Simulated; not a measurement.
# ThPtSi (ThSiPt-type): zero-pressure volume and bulk modulus with revPBE + D3(BJ)

One table from this session's results is given with a row withheld; the runs are named, their logs left out.

Computed with an electronic-structure code (DFT revPBE + D3(BJ), scalar-relativistic, plane waves, PAW, unless a step's input says otherwise).

19 further runs of the same task are left out: 19 set aside as unsound or not needed.

## The starting structure

The structure is orthorhombic, space group Imma (No. 74). The conventional cell has a = 3.995 Å, b = 4.203 Å, c = 15.316 Å, α = 90.00°, β = 90.00°, γ = 90.00°. Pt (site symmetry mm2) is surrounded by 1 Si at 2.37 Å and 2 Pt at 2.72 Å. Si (site symmetry mm2) has 2 Si at 2.32 Å and 1 Pt at 2.37 Å and 6 Th at 3.17 to 3.23 Å as nearest neighbours. Th (site symmetry mm2) has 6 Pt at 3.10 to 3.46 Å and 6 Si at 3.17 to 3.23 Å as nearest neighbours.

As a file:

```xyz
6
Lattice="-1.9975 2.1016 7.6578 1.9975 -2.1016 7.6578 1.9975 2.1016 -7.6578" Properties=species:S:1:pos:R:3 pbc="T T T"
Pt    1.9975    1.0508    6.7969
Pt    0.0000    1.0508    0.8609
Si    1.9975    1.0508    4.4231
Si    0.0000    1.0508    3.2347
Th    1.9975    1.0508   -1.9645
Th    0.0000    1.0508    9.6223
```

An earlier run at PBE left this cell at 21.432 Å³/atom and -0.01 GPa (8×8×8 mesh), a metal on this mesh.

Set-up of the first run:

Input file input.yaml:

```yaml
crystal:
  lattice:
    - [-1.9975280038, 2.1016377683, 7.6578039901]
    - [1.9975280038, -2.1016377683, 7.6578039901]
    - [1.9975280038, 2.1016377683, -7.6578039901]
  atoms:
    - { symbol: Pt, position: [0.6937907115, 0.9437907115, 0.75] }
    - { symbol: Pt, position: [0.3062092885, 0.0562092885, 0.25] }
    - { symbol: Si, position: [0.5387979707, 0.7887979707, 0.75] }
    - { symbol: Si, position: [0.4612020293, 0.2112020293, 0.25] }
    - { symbol: Th, position: [0.1217349695, 0.3717349695, 0.75] }
    - { symbol: Th, position: [0.8782650305, 0.6282650305, 0.25] }
basis:
  ecutwfc: 420
  ecutrho_ratio: 4
kpoints:
  mp_grid: { grid: [8, 8, 8] }
hamiltonian:
  xc: revpbe
  dispersion: d3bj
scf:
  occupations: { method: gaussian, width: 0.05 }
output:
  forces: true
  stress: true
  eigenvalues: true
relax:
  f_tol: 0.02
  max_steps: 40
  cell: { stress_tol: 0.2, fix: [volume] }
```

The run is started by

```bash
$ dft run input.yaml --threads 8 --pin off --max-ram 12288MiB --backend cpu --events-out ev --progress --plain --runs-dir out
```

Among the steps run: At the given cell; Stepping to 20.577 Å³/atom; Stepping to 20.481 Å³/atom; Volume × 1.02 of the new zero; Volume × 1.04 of the new zero; Volume × 1.06 of the new zero; Volume × 1.08 of the new zero.

One of the session's tables, all rows but one given; the rest of the session is left out.

| volume (Å³/atom) | energy (meV/atom) | pressure (GPa) |
| --- | --- | --- |
| 20.481 | 0.00 | 0.00 |
| 20.890 | ? | ? |
| 21.300 | 13.90 | -5.24 |
| 21.709 | 30.23 | -7.46 |
| 22.119 | 51.92 | -9.44 |

**Question.** Estimate the row for volume (Å³/atom) = 20.890.

Worked estimate for «energy (meV/atom)». A straight line through the neighbours (20.481, 0.00) and (21.300, 13.90) gives 0.00 + (13.90 − 0.00) × (20.890 − 20.481) / (21.300 − 20.481) = 6.94; a parabola fitted to 3 rows on both sides gives 3.81.

**Answer.** energy (meV/atom): 3.59; pressure (GPa): -2.76. In «energy (meV/atom)» the line misses by +3.35 and the parabola by +0.22.

volume (Å³/atom), energy (meV/atom) and a bar:
```
    20.48        0.0 
    20.89        3.6 ##
    21.30       13.9 ########
    21.71       30.2 #################
    22.12       51.9 ##############################
```

To keep in mind: Spin–orbit coupling is left out, though the cell holds Th; in elements this heavy it can shift levels and gaps by tenths of an eV.

Run times: 8 of the runs behind this (inputs of 6 atoms) took 9.9 to 21 s of wall time each (median 20 s), on 8 threads of Arm Neoverse V1. Of these: PBE fixed-volume relaxation, 9.9 s. The hosts were shared with other jobs. The program was a development build.
